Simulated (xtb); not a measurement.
**C2H5BO (SMILES BC(=C)O): GFN2-xTB**

Wanted: an optimisation with harmonic vibrations of C2H5BO. 

The results are computed with xtb 6.7.1.

1 further run of the same task is left out (set aside as unsound or not needed).

## Step 1: Starting point

The species is C2H5BO (9 atoms), meant as a singlet with charge 0. SMILES: `BC(=C)O`. The shape comes from a force field and isn't a relaxed structure. This is one conformer, not always the lowest. The run starts from this shape.

Bond lengths: B1–C2 1.540 Å, C2–C3 1.335 Å, C2–O4 1.360 Å, B1–H5 1.208 Å, B1–H6 1.213 Å, C3–H7 1.072 Å, C3–H8 1.111 Å, O4–H9 1.068 Å. Angles: B1–C2–C3 120.4°, B1–C2–O4 119.5°, C3–C2–O4 120.0°, C2–B1–H5 121.5°, C2–B1–H6 121.5°, C2–C3–H7 119.9°, C2–C3–H8 120.3°, C2–O4–H9 123.9°, H5–B1–H6 116.3°, H7–C3–H8 119.1°.

## Step 2: An optimisation with harmonic vibrations at GFN2-xTB

File struc.sdf:

```

     RDKit          3D

  9  8  0  0  0  0  0  0  0  0999 V2000
    0.2762    1.2342    0.1023 B   0  0  0  0  0  0  0  0  0  0  0  0
   -0.0999   -0.2592    0.1141 C   0  0  0  0  0  0  0  0  0  0  0  0
    0.0557   -1.0033   -0.9833 C   0  0  0  0  0  0  0  0  0  0  0  0
   -0.5076   -0.8375    1.2753 O   0  0  0  0  0  0  0  0  0  0  0  0
    0.6422    1.7856   -0.9088 H   0  0  0  0  0  0  0  0  0  0  0  0
    0.0601    1.9505    1.0575 H   0  0  0  0  0  0  0  0  0  0  0  0
   -0.1106   -2.0611   -0.9404 H   0  0  0  0  0  0  0  0  0  0  0  0
    0.5030   -0.5629   -1.8996 H   0  0  0  0  0  0  0  0  0  0  0  0
   -0.7306   -0.2926    2.1658 H   0  0  0  0  0  0  0  0  0  0  0  0
  2  1  1  0
  3  2  2  0
  4  2  1  0
  5  1  1  0
  6  1  1  0
  7  3  1  0
  8  3  1  0
  9  4  1  0
M  END
$$$$
```

Command:

```bash
xtb struc.sdf --json --ohess -u 0 > xtb.out 2> xtb.err
```

What it wrote:

```text
* xtb version 6.7.1
[...]
          :  # basis functions                  21          :
[...]
          :  # electrons                        22          :
[...]
          :  Hamiltonian                  GFN2-xTB          :
[...]
          :  net charge                          0          :
          :  unpaired electrons                  0          :
[...]
   *** convergence criteria satisfied after 13 iterations ***
[...]
   *** GEOMETRY OPTIMIZATION CONVERGED AFTER 8 ITERATIONS ***
[...]
   *** convergence criteria satisfied after 3 iterations ***
[...]
         ::                     SUMMARY                     ::
         :::::::::::::::::::::::::::::::::::::::::::::::::::::
         :: total energy             -12.079633826434 Eh    ::
         :: gradient norm              0.000236830796 Eh/a0 ::
         :: HOMO-LUMO gap              2.820627324478 eV    ::
         ::.................................................::
         :: SCC energy               -12.226822709708 Eh    ::
         :: -> isotropic ES            0.038582371602 Eh    ::
         :: -> anisotropic ES          0.004666165746 Eh    ::
         :: -> anisotropic XC          0.002399039517 Eh    ::
         :: -> dispersion             -0.003677616865 Eh    ::
         :: repulsion energy           0.147188883273 Eh    ::
         :: add. restraining           0.000000000000 Eh    ::
         :: total charge              -0.000000000000 e     ::
         :::::::::::::::::::::::::::::::::::::::::::::::::::::
[...]
        11        2.0000           -0.3895819             -10.6011 (HOMO)
        12                         -0.2859258              -7.7804 (LUMO)
[...]
     #   Z          covCN         q      C6AA      α(0)
     1   5          2.785     0.214    18.086     7.110
     2   6          2.736     0.062    26.582     8.441
     3   6          2.839    -0.097    30.435     9.041
     4   8          1.660    -0.404    20.920     6.175
     5   1          0.940    -0.085     5.044     3.511
     6   1          0.938    -0.095     5.387     3.629
     7   1          0.926     0.059     2.215     2.327
     8   1          0.926     0.050     2.314     2.379
     9   1          0.805     0.295     0.737     1.348
[...]
molecular dipole:
                 x           y           z       tot (Debye)
 q only:        0.051       0.298       0.030
   full:        0.036       0.360       0.120       0.968
molecular quadrupole (traceless):
[...]
 projected vibrational frequencies (cm⁻¹)
eigval :       -0.00    -0.00    -0.00    -0.00     0.00     0.00
eigval :      201.24   349.80   398.23   429.12   441.39   696.03
eigval :      811.82   827.11   861.43   880.47   962.99  1157.78
eigval :     1203.72  1298.35  1376.49  1612.54  2626.81  2697.68
eigval :     3105.39  3164.78  3552.51
 reduced masses (amu)
    1:      5.71    2:      3.58    3:      5.11    4:      3.39    5:      5.05    6:      4.30
    7:      1.10    8:      2.20    9:      2.09   10:      1.16   11:      2.67   12:      1.19
[...]
         ::                  THERMODYNAMIC                  ::
         :::::::::::::::::::::::::::::::::::::::::::::::::::::
         :: total free energy         -12.041174035715 Eh   ::
         ::.................................................::
         :: total energy              -12.079633826436 Eh   ::
         :: zero point energy           0.065282474637 Eh   ::
         :: G(RRHO) w/o ZPVE           -0.026822683917 Eh   ::
         :: G(RRHO) contrib.            0.038459790720 Eh   ::
         :::::::::::::::::::::::::::::::::::::::::::::::::::::
[...]
          | TOTAL ENERGY              -12.079633826436 Eh   |
          | TOTAL ENTHALPY            -12.008307696841 Eh   |
          | TOTAL FREE ENERGY         -12.041174035715 Eh   |
          | GRADIENT NORM               0.000236669148 Eh/α |
[...]
```

Standard error:

```text
normal termination of xtb
```

It also wrote vibspectrum:

```text
$vibrational spectrum
#  mode     symmetry     wave number   IR intensity    selection rules
#                         cm**(-1)      (km*mol⁻¹)        IR
     1                      -0.00         0.00000          -
     2                      -0.00         0.00000          -
     3                      -0.00         0.00000          -
     4                      -0.00         0.00000          -
     5                       0.00         0.00000          -
     6                       0.00         0.00000          -
     7        a            201.24         2.48120         YES
     8        a            349.80         1.61903         YES
     9        a            398.23        47.08896         YES
    10        a            429.12        90.52219         YES
    11        a            441.39         5.29573         YES
    12        a            696.03         0.03112         YES
    13        a            811.82       114.03062         YES
    14        a            827.11        28.20833         YES
    15        a            861.43        14.90510         YES
    16        a            880.47        93.50999         YES
    17        a            962.99        45.63167         YES
    18        a           1157.78         1.21572         YES
    19        a           1203.72       187.64316         YES
    20        a           1298.35       187.07557         YES
    21        a           1376.49         9.76869         YES
    22        a           1612.54        48.07903         YES
    23        a           2626.81       124.97974         YES
    24        a           2697.68       107.70785         YES
    25        a           3105.39        10.58254         YES
    26        a           3164.78        19.60872         YES
    27        a           3552.51        28.05297         YES
$end
```

Run time: 0.14 s. Hardware: 1 thread of Arm Neoverse V1, shared host.

## Step 3: Outcome

Level: GFN2-xTB.

| quantity | value |
| --- | --- |
| total energy at the end | -12.07963 Eh |
| dipole moment | 0.97 D |
| HOMO energy | -10.60 eV |
| LUMO energy | -7.78 eV |
| HOMO–LUMO gap | 2.82 eV |
| dispersion energy | -9.66 kJ/mol |
| mean polarisability (D4 model) | 44.0 bohr³ |
| lowest harmonic wavenumber | 201 cm⁻¹ |
| highest harmonic wavenumber | 3553 cm⁻¹ |
| zero-point energy | 171.4 kJ/mol |

At the final geometry: Bond lengths: B1–C2 1.542 Å, C2–C3 1.345 Å, C2–O4 1.377 Å, B1–H5 1.166 Å, B1–H6 1.172 Å, C3–H7 1.078 Å, C3–H8 1.073 Å, O4–H9 0.963 Å. Angles: B1–C2–C3 122.8°, B1–C2–O4 120.6°, C3–C2–O4 116.6°, C2–B1–H5 119.7°, C2–B1–H6 120.1°, C2–C3–H7 121.4°, C2–C3–H8 120.7°, C2–O4–H9 109.4°, H5–B1–H6 120.2°, H7–C3–H8 117.9°. All 21 modes are real, so the shape is a minimum at this level.
